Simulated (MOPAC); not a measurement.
# PM6-D3H4 run of CH3F2Si (SMILES C[Si](F)F)

Aim: the adiabatic ionisation energy of CH3F2Si at PM6-D3H4, from 2 runs. 

The calculation is run with MOPAC 23.2.5.

16 further runs of the same task are left out: 16 set aside as unsound or not needed.

### Step 1. The molecule

CH3F2Si has 7 atoms, charge 0, and is taken as a doublet. SMILES: `C[Si](F)F`. All atoms were displaced at random from a relaxed shape. The run starts from this shape.

Bond lengths: C1–Si2 1.853 Å, Si2–F3 1.585 Å, Si2–F4 1.628 Å, C1–H5 1.105 Å, C1–H6 1.103 Å, C1–H7 1.071 Å. Angles: C1–Si2–F3 109.4°, C1–Si2–F4 109.1°, F3–Si2–F4 105.8°, Si2–C1–H5 110.4°, Si2–C1–H6 111.1°, Si2–C1–H7 108.9°, H5–C1–H6 107.3°, H5–C1–H7 110.0°, H6–C1–H7 109.1°.

### Step 2. A geometry optimisation at PM6-D3H4

The input, run.mop:

```
PM6-D3H4 PRECISE DOUBLET CYCLES=300 DISP EF MULLIK GNORM=0.05 AUX(PRECISION=6) THREADS=1
CH3F2Si
C[Si](F)F
C -0.275878 1 0.732651 1 -0.208085 1
Si 0.787985 1 -0.775299 1 -0.040454 1
F 1.095747 1 -1.033247 1 1.492327 1
F -0.048723 1 -2.075490 1 -0.548771 1
H -0.531747 1 0.906743 1 -1.268707 1
H 0.250272 1 1.632434 1 0.153708 1
H -1.168941 1 0.593380 1 0.366074 1
```

The run is started by

```bash
$ mopac run.mop
```

run.out:

```text
MOPAC v23.2.5
PM6-D3H4 CALCULATION RESULTS
[...]
 *  GNORM      - EXIT WHEN GRADIENT NORM DROPS BELOW 0.050
[...]
           Empirical Formula: C H3 Si F2  =     7 atoms
      MOLECULAR POINT GROUP   :   C1
[...]
 CYCLE:     1 TIME:   0.012 TIME LEFT:  2.00D  GRAD.:    68.030 HEAT: -150.6792
[...]
 CYCLE:    28 TIME:   0.008 TIME LEFT:  2.00D  GRAD.:     0.038 HEAT: -156.6063
[...]
     SCF FIELD WAS ACHIEVED
[...]
                              SUM =       -156.60626 KCAL/MOL = FINAL HEAT OF FORMATION
          TOTAL ENERGY            =      -1181.17875 EV
          ELECTRONIC ENERGY       =      -2487.20316 EV
          CORE-CORE REPULSION     =       1306.02441 EV
          COSMO AREA              =        102.26 SQUARE ANGSTROMS
          COSMO VOLUME            =         89.47 CUBIC ANGSTROMS
          GRADIENT NORM           =          0.03827          =       0.01447 PER ATOM
          IONIZATION POTENTIAL    =          7.286149 EV
          ALPHA SOMO LUMO (EV)    =         -7.286  0.518
          BETA  SOMO LUMO (EV)    =        -11.523 -1.278
          NO. OF ALPHA ELECTRONS  =         13
          NO. OF BETA  ELECTRONS  =         12
          MOLECULAR WEIGHT        =         81.1170         POINT GROUP:  Cs
[...]
                             CARTESIAN COORDINATES
   1    C       -0.277871237     0.762338477    -0.226994327
   2   Si        0.526709105    -0.839710358     0.123922636
   3    F        1.267575968    -0.999939650     1.475519443
   4    F        0.064002995    -2.078794195    -0.683264851
   5    H       -0.447916578     0.837331839    -1.331813481
   6    H        0.403399638     1.580517611     0.122265602
   7    H       -1.255227883     0.821974753     0.315083867
           Empirical Formula: C H3 Si F2  =     7 atoms
      MOLECULAR POINT GROUP   :   Cs
[...]
              NET ATOMIC CHARGES AND DIPOLE CONTRIBUTIONS
  ATOM NO.   TYPE          CHARGE      No. of ELECS.   s-Pop       p-Pop       d-Pop
    1          C          -0.659597        4.6596     1.08722     3.57238
    2         Si           0.591556        3.4084     1.25235     0.85474     1.30135
    3          F          -0.255212        7.2552     1.92538     5.32983
    4          F          -0.255066        7.2551     1.92536     5.32970
    5          H           0.193208        0.8068     0.80679
    6          H           0.193335        0.8067     0.80666
    7          H           0.191776        0.8082     0.80822
 DIPOLE           X         Y         Z       TOTAL
 POINT-CHG.    -0.453     1.973    -0.733     2.153
 HYBRID        -0.363     0.015     0.197     0.413
 SUM           -0.816     1.988    -0.536     2.215
[...]
                    (S**2)  =    0.752728
[...]
 * JOB ENDED NORMALLY *
[...]
```

Wall time 0.25 s (1 thread of AMD EPYC 7R13 (Zen 3), shared host).

Steps, from the record of the run:

| step | energy from the first frame kept (eV) | largest force (eV/Å) |
| --- | --- | --- |
| 0 | 0.0000 | 1.6943 |
| 2 | -0.0888 | 1.3364 |
| 4 | -0.1633 | 0.7252 |
| 6 | -0.2090 | 0.3986 |
| 8 | -0.2278 | 0.2650 |
| 10 | -0.2461 | 0.2025 |
| 12 | -0.2552 | 0.0753 |
| 14 | -0.2564 | 0.0373 |
| 16 | -0.2567 | 0.0229 |
| 18 | -0.2569 | 0.0121 |
| 20 | -0.2570 | 0.0143 |
| 22 | -0.2570 | 0.0110 |
| 24 | -0.2570 | 0.0044 |
| 26 | -0.2570 | 0.0017 |
| 27 | -0.2570 | 0.0009 |

After the run. Bond lengths: C1–Si2 1.827 Å, Si2–F3 1.550 Å, Si2–F4 1.550 Å, C1–H5 1.120 Å, C1–H6 1.121 Å, C1–H7 1.119 Å. Angles: C1–Si2–F3 118.0°, C1–Si2–F4 118.0°, F3–Si2–F4 121.0°, Si2–C1–H5 108.4°, Si2–C1–H6 108.2°, Si2–C1–H7 109.8°, H5–C1–H6 110.5°, H5–C1–H7 110.0°, H6–C1–H7 109.9°.

### Step 3. The singlet cation: a structure relaxation at PM6-D3H4

The input, mol.mop:

```
GNORM=0.05 CYCLES=300 DISP CHARGE=1 PM6-D3H4 AUX(PRECISION=6) T=10M THREADS=1


C     -0.277871 +1     0.762338 +1    -0.226994 +1
Si     0.526709 +1    -0.839710 +1     0.123923 +1
F      1.267576 +1    -0.999940 +1     1.475519 +1
F      0.064003 +1    -2.078794 +1    -0.683265 +1
H     -0.447917 +1     0.837332 +1    -1.331813 +1
H      0.403400 +1     1.580518 +1     0.122266 +1
H     -1.255228 +1     0.821975 +1     0.315084 +1
```

The run is started by

```bash
$ mopac mol.mop
```

mol.out:

```text
MOPAC v23.2.5
PM6-D3H4 CALCULATION RESULTS
[...]
 *  GNORM      - EXIT WHEN GRADIENT NORM DROPS BELOW 0.050
[...]
           Empirical Formula: C H3 Si F2  =     7 atoms
      MOLECULAR POINT GROUP   :   Cs
[...]
 CYCLE:     1 TIME:   0.012 TIME LEFT: 10.00M  GRAD.:    49.995 HEAT:  9.848257
[...]
 CYCLE:    30 TIME:   0.004 TIME LEFT: 10.00M  GRAD.:     0.025 HEAT:  8.444232
[...]
     SCF FIELD WAS ACHIEVED
[...]
                              SUM =          8.44423 KCAL/MOL = FINAL HEAT OF FORMATION
          TOTAL ENERGY            =      -1174.02293 EV
          ELECTRONIC ENERGY       =      -2483.25216 EV
          CORE-CORE REPULSION     =       1309.22923 EV
          COSMO AREA              =        101.98 SQUARE ANGSTROMS
          COSMO VOLUME            =         89.10 CUBIC ANGSTROMS
          GRADIENT NORM           =          0.02463          =       0.00931 PER ATOM
          IONIZATION POTENTIAL    =         17.301422 EV
          HOMO LUMO ENERGIES (EV) =        -17.301 -7.033
          NO. OF FILLED LEVELS    =         12
          MOLECULAR WEIGHT        =         81.1170         POINT GROUP:  Cs
[...]
                             CARTESIAN COORDINATES
   1    C       -0.255181451     0.744060660    -0.230499869
   2   Si        0.428828381    -0.837968858     0.177692854
   3    F        1.307523348    -1.007621860     1.439775167
   4    F        0.115169952    -2.075548869    -0.696181655
   5    H       -0.424533150     0.840715719    -1.347706010
   6    H        0.426204674     1.584178886     0.110618418
   7    H       -1.258635672     0.888096658     0.282153055
           Empirical Formula: C H3 Si F2  =     7 atoms
      MOLECULAR POINT GROUP   :   Cs
[...]
              NET ATOMIC CHARGES AND DIPOLE CONTRIBUTIONS
  ATOM NO.   TYPE          CHARGE      No. of ELECS.   s-Pop       p-Pop       d-Pop
    1          C          -0.710571        4.7106     1.09311     3.61746
    2         Si           1.437045        2.5630     0.85374     0.77045     0.93876
    3          F          -0.233715        7.2337     1.92618     5.30753
    4          F          -0.233740        7.2337     1.92618     5.30756
    5          H           0.246285        0.7537     0.75371
    6          H           0.246358        0.7536     0.75364
    7          H           0.248338        0.7517     0.75166
 DIPOLE           X         Y         Z       TOTAL
 POINT-CHG.    -1.323     3.201    -0.859     3.569
 HYBRID         0.213    -0.417     0.090     0.477
 SUM           -1.110     2.784    -0.769     3.094
[...]
 * JOB ENDED NORMALLY *
[...]
```

Run time: 0.18 s. Hardware: 1 thread of AMD EPYC 7R13 (Zen 3), shared host.

Steps, from the record of the run:

| step | energy from the first frame kept (eV) | largest force (eV/Å) |
| --- | --- | --- |
| 0 | 0.0000 | 1.7356 |
| 2 | -0.0454 | 0.5540 |
| 4 | -0.0526 | 0.2800 |
| 6 | -0.0555 | 0.1718 |
| 8 | -0.0576 | 0.0718 |
| 10 | -0.0583 | 0.0475 |
| 12 | -0.0595 | 0.0581 |
| 14 | -0.0604 | 0.0297 |
| 16 | -0.0607 | 0.0244 |
| 18 | -0.0609 | 0.0081 |
| 20 | -0.0609 | 0.0041 |
| 22 | -0.0609 | 0.0025 |
| 24 | -0.0609 | 0.0019 |
| 26 | -0.0609 | 0.0016 |
| 28 | -0.0609 | 0.0012 |
| 29 | -0.0609 | 0.0006 |

After the run. Bond lengths: C1–Si2 1.771 Å, Si2–F3 1.547 Å, Si2–F4 1.547 Å, C1–H5 1.134 Å, C1–H6 1.134 Å, C1–H7 1.136 Å. Angles: C1–Si2–F3 120.3°, C1–Si2–F4 120.4°, F3–Si2–F4 119.2°, Si2–C1–H5 111.2°, Si2–C1–H6 111.1°, Si2–C1–H7 110.5°, H5–C1–H6 108.8°, H5–C1–H7 107.6°, H6–C1–H7 107.5°.

### Step 4. Summary of results

Level: PM6-D3H4.

| quantity | value |
| --- | --- |
| run 1, PM6-D3H4: total energy at the end | -43.40752 Eh |
| run 1, PM6-D3H4: dipole moment | 2.21 D |
| run 1, PM6-D3H4: HOMO energy (over α and β) | -7.29 eV |
| run 1, PM6-D3H4: LUMO energy (over α and β) | -1.28 eV |
| run 1, PM6-D3H4: dispersion energy | -1.36 kJ/mol |
| run 1, PM6-D3H4: heat of formation | -156.6 kcal/mol |
| run 1, PM6-D3H4: ⟨S²⟩ | 0.753 |
| singlet cation: total energy at the end | -43.14455 Eh |
| singlet cation: HOMO energy | -17.30 eV |
| singlet cation: LUMO energy | -7.03 eV |
| singlet cation: HOMO–LUMO gap | 10.27 eV |
| singlet cation: dispersion energy | -1.29 kJ/mol |
| singlet cation: heat of formation | 8.4 kcal/mol |
| adiabatic ionisation energy (to the singlet cation, no zero-point term) | 7.157 eV |

In words: The adiabatic ionisation energy (to the singlet cation, no zero-point term) is 7.16 eV (165 kcal/mol). The optimisation (run 1, PM6-D3H4) took 27 steps and changed the energy by -0.257 eV. Mulliken charges (run 1, PM6-D3H4) run from -0.88 on C1 to +0.84 on Si2. The optimisation (singlet cation) took 29 steps and changed the energy by -0.061 eV.
